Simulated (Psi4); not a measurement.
# CH3InO (In(CO)H3): M06-L/def2-SVP (core potential, sweep point 3)

Aim: the vertical electron affinity of CH3InO (In(CO)H3) at M06-L/def2-SVP (core potential, sweep point 3), from 2 runs. 

The calculation is run with Psi4 1.11.

4 further runs of the same task are left out: 4 set aside as unsound or not needed.

### Step 1. The structure to begin with

The species is CH3InO (6 atoms), meant as a singlet with charge 0. SMILES: `[H][In]([H])([H])<-[C-]#[O+]`. Geometry: a GFN1-xTB relaxation, a rough one for these elements and not checked as a minimum.

Bond lengths: In1–C2 2.441 Å, C2–O3 1.120 Å, In1–H4 1.701 Å, In1–H5 1.700 Å, In1–H6 1.701 Å. Angles: In1–C2–O3 178.1°, C2–In1–H4 93.1°, C2–In1–H5 94.1°, C2–In1–H6 93.2°, H4–In1–H5 119.8°, H4–In1–H6 119.5°, H5–In1–H6 119.7°.

### Step 2. The energy at M06-L/def2-SVP (core potential, sweep point 3)

Contents of ch3ino.py:

```python
import psi4

psi4.set_memory(1600000000)
psi4.set_num_threads(1)
psi4.core.set_output_file('ch3ino.out', False)

mol = psi4.geometry("""
In    -0.014220    -0.000860    -0.949190
C      0.011440     0.017450     1.491920
O      0.045080    -0.004700     2.611200
H      1.683720     0.000680    -1.058710
H     -0.869060     1.463800    -1.072380
H     -0.856960    -1.476380    -1.022840
units angstrom
symmetry c1
""")

psi4.set_options({
    'basis': 'def2-SVP',
    'reference': 'rks',
    'puream': True,
    'scf_type': 'pk',
    'dft_radial_points': 35,
    'dft_spherical_points': 110,
})

result = psi4.energy("m06-l", molecule=mol)
print(f'total energy {result:.8f} hartree = {result * 27.211386:.5f} eV')
```

Run with:

```
$ python ch3ino.py
```

ch3ino.out:

```text
=> Loading Basis Set <=

    Name: DEF2-SVP
    Role: ORBITAL
    Keyword: BASIS

    !!!  WARNING: ECP capability is in beta. Please check occupations closely.  !!!

         ---------------------------------------------------------
                                   SCF
                              RKS Reference
                        1 Threads,   1525 MiB Core
         ---------------------------------------------------------

  ==> Geometry <==

    Molecular point group: c1
    Full point group: C1

    Geometry (in Angstrom), charge = 0, multiplicity = 1:

       Center              X                  Y                   Z               Mass
    ------------   -----------------  -----------------  -----------------  -----------------
         IN          -0.008612676235    -0.001020451505    -0.588893646415   114.903878776000
         C            0.017047323765     0.017289548495     1.852216353585    12.000000000000
         O            0.050687323765    -0.004860451505     2.971496353585    15.994914619570
         H            1.689327323765     0.000519548495    -0.698413646415     1.007825032230
         H           -0.863452676235     1.463639548495    -0.712083646415     1.007825032230
         H           -0.851352676235    -1.476540451505    -0.662543646415     1.007825032230

  Running in c1 symmetry.

  Rotational constants: A =      1.93331  B =      0.07391  C =      0.07390 [cm^-1]
  Rotational constants: A =  57959.27648  B =   2215.62850  C =   2215.47854 [MHz]
  Nuclear repulsion =  101.357920285658309

  Charge       = 0
  Multiplicity = 1
  Electrons    = 38
  Nalpha       = 19
  Nbeta        = 19

  ==> Algorithm <==

  SCF Algorithm Type is PK.
  DIIS enabled.
  MOM disabled.
  Fractional occupation disabled.
  Guess Type is SAD.
  Energy threshold   = 1.00e-06
  Density threshold  = 1.00e-06
  Integral threshold = 1.00e-12

  ==> Primary Basis <==

  Basis Set: DEF2-SVP
    Blend: DEF2-SVP
    Number of shells: 31
    Number of basis functions: 69
    Number of Cartesian functions: 73
    Spherical Harmonics?: true
    Max angular momentum: 2

  Core potential: DEF2-SVP
    Number of shells: 4
    Number of ECP primitives: 18
    Number of ECP core electrons: 28
    Max angular momentum: 3

  ==> DFT Potential <==

   => LibXC <=

    Version 7.1.2

   => Composite Functional: M06-L <=

    M06-L Meta-GGA XC Functional

    Deriv               =              1
    GGA                 =           TRUE
    Meta                =           TRUE

    Exchange Hybrid     =          FALSE
    MP2 Hybrid          =          FALSE

   => Exchange Functionals <=

    1.0000   XC_MGGA_X_M06_L

   => Correlation Functionals <=

    1.0000   XC_MGGA_C_M06_L

   => LibXC Density Thresholds  <==

    XC_MGGA_C_M06_L:  1.00E-12
    XC_MGGA_X_M06_L:  1.00E-15

   => Molecular Quadrature <=

    Radial Scheme          =       TREUTLER
    Pruning Scheme         =           NONE
    Nuclear Scheme         =       TREUTLER

    Blocking Scheme        =         OCTREE
    BS radius alpha        =              1
    Pruning alpha          =              1
    Radial Points          =             35
    Spherical Points       =            110
    Total Points           =          22585
    Total Blocks           =            238
    Max Points             =            255
    Max Functions          =             69
    Weights Tolerance      =       1.00E-15

  ==> Integral Setup <==

  Using in-core PK algorithm.
   Calculation information:
      Number of atoms:                   6
      Number of AO shells:              31
      Number of primitives:             62
      Number of atomic orbitals:        73
      Number of basis functions:        69

      Integral cutoff                 1.00e-12
      Number of threads:                 1

  Performing in-core PK
  Using 5834640 doubles for integral storage.
  We computed 114287 shell quartets total.
  Whereas there are 123256 unique shell quartets.

  ==> DiskJK: Disk-Based J/K Matrices <==

    J tasked:                  Yes
    K tasked:                   No
    wK tasked:                  No
    Memory [MiB]:             1045
    Schwarz Cutoff:          1E-12

  Cached 100.0% of DFT collocation blocks in 0.096 [GiB].

  Minimum eigenvalue in the overlap matrix is 1.1417379478E-02.
  Reciprocal condition number of the overlap matrix is 2.8242348809E-03.
    Using symmetric orthogonalization.

  ==> Pre-Iterations <==

  SCF Guess: Superposition of Atomic Densities via on-the-fly atomic UHF (no occupation information).

   -------------------------
    Irrep   Nso     Nmo
   -------------------------
     A         69      69
   -------------------------
    Total      69      69
   -------------------------

  ==> Iterations <==

                        Total Energy        Delta E     RMS |[F,P]|

   @RKS iter SAD:  -304.06761401590433   -3.04068e+02   0.00000e+00
   @RKS iter   1:  -305.20169265334204   -1.13408e+00   5.52531e-03 ADIIS/DIIS
   @RKS iter   2:  -305.24943627989836   -4.77436e-02   4.56025e-03 ADIIS/DIIS
   @RKS iter   3:  -305.28175343963170   -3.23172e-02   1.59868e-03 ADIIS/DIIS
   @RKS iter   4:  -305.28563695490863   -3.88352e-03   8.73411e-04 ADIIS/DIIS
   @RKS iter   5:  -305.28702417535834   -1.38722e-03   7.05777e-05 DIIS
   @RKS iter   6:  -305.28703832617873   -1.41508e-05   1.66092e-05 DIIS
   @RKS iter   7:  -305.28703921957782   -8.93399e-07   4.07357e-06 DIIS
   @RKS iter   8:  -305.28703926187853   -4.23007e-08   5.29361e-07 DIIS
  Energy and wave function converged.

  ==> Post-Iterations <==

   Electrons on quadrature grid:
      Ntotal   =   38.0000797274 ; deviation = 7.973e-05

    Orbital Energies [Eh]
    ---------------------

    Doubly Occupied:

       1A    -19.124554     2A    -10.220851     3A     -4.584649
       4A     -3.003437     5A     -2.989488     6A     -2.989423
       7A     -1.165566     8A     -0.706091     9A     -0.696888
      10A     -0.696858    11A     -0.693506    12A     -0.693436
      13A     -0.574678    14A     -0.490948    15A     -0.490914
      16A     -0.448496    17A     -0.342590    18A     -0.254355
      19A     -0.254180

    Virtual:

      20A     -0.101416    21A     -0.101220    22A     -0.013328
      23A      0.053822    24A      0.078860    25A      0.079456
      26A      0.124948    27A      0.192968    28A      0.194268
      29A      0.194370    30A      0.314972    31A      0.322877
      32A      0.324584    33A      0.439435    34A      0.439633
      35A      0.472546    36A      0.510722    37A      0.511341
      38A      0.631634    39A      0.692072    40A      0.727765
      41A      0.768156    42A      0.769342    43A      0.897767
      44A      0.963664    45A      0.963690    46A      1.384929
      47A      1.451784    48A      1.558544    49A      1.561746
      50A      1.566238    51A      1.568590    52A      1.604096
      53A      1.684237    54A      1.686335    55A      1.713414
      56A      1.714038    57A      1.829729    58A      2.035179
      59A      2.035715    60A      2.445053    61A      2.564686
      62A      2.565956    63A      3.156644    64A      3.156768
      65A      3.609092    66A     16.477407    67A     16.477888
      68A     16.807229    69A     61.276618

    Final Occupation by Irrep:
              A
    DOCC [    19 ]
    NA   [    19 ]
    NB   [    19 ]

  @RKS Final Energy:  -305.28703926187853

   => Energetics <=

    Nuclear Repulsion Energy =            101.3579202856583095
    One-Electron Energy =                -691.8010950894096140
    Two-Electron Energy =                 317.0525998534245673
    DFT Exchange-Correlation Energy =     -31.8964643115518456
    Empirical Dispersion Energy =           0.0000000000000000
    VV10 Nonlocal Energy =                  0.0000000000000000
    Total Energy =                       -305.2870392618785331

Computation Completed

Properties will be evaluated at   0.000000,   0.000000,   0.000000 [a0]

Properties computed using the SCF density matrix

 Multipole Moments:

 ------------------------------------------------------------------------------------
     Multipole            Electronic (a.u.)      Nuclear  (a.u.)        Total (a.u.)
 ------------------------------------------------------------------------------------

 L = 1.  Multiply by 2.5417464519 to convert [e a0] to [Debye]
 Dipole X            :         -0.5650083            0.5696358            0.0046276
 Dipole Y            :         -0.0491049            0.0586625            0.0095576
 Dipole Z            :        -37.9423040           38.6363226            0.6940186
 Magnitude           :                                                    0.6940998

 ------------------------------------------------------------------------------------

	total time  =          1 seconds =       0.02 minutes
```

On the terminal:

```text
total energy -305.28703926 hartree = -8307.28347 eV
```

Wall time 2.6 s (1 thread of Intel Xeon Platinum 8488C (Sapphire Rapids), shared host); peak memory 0.34 GiB.

[end of part 1 of 2]
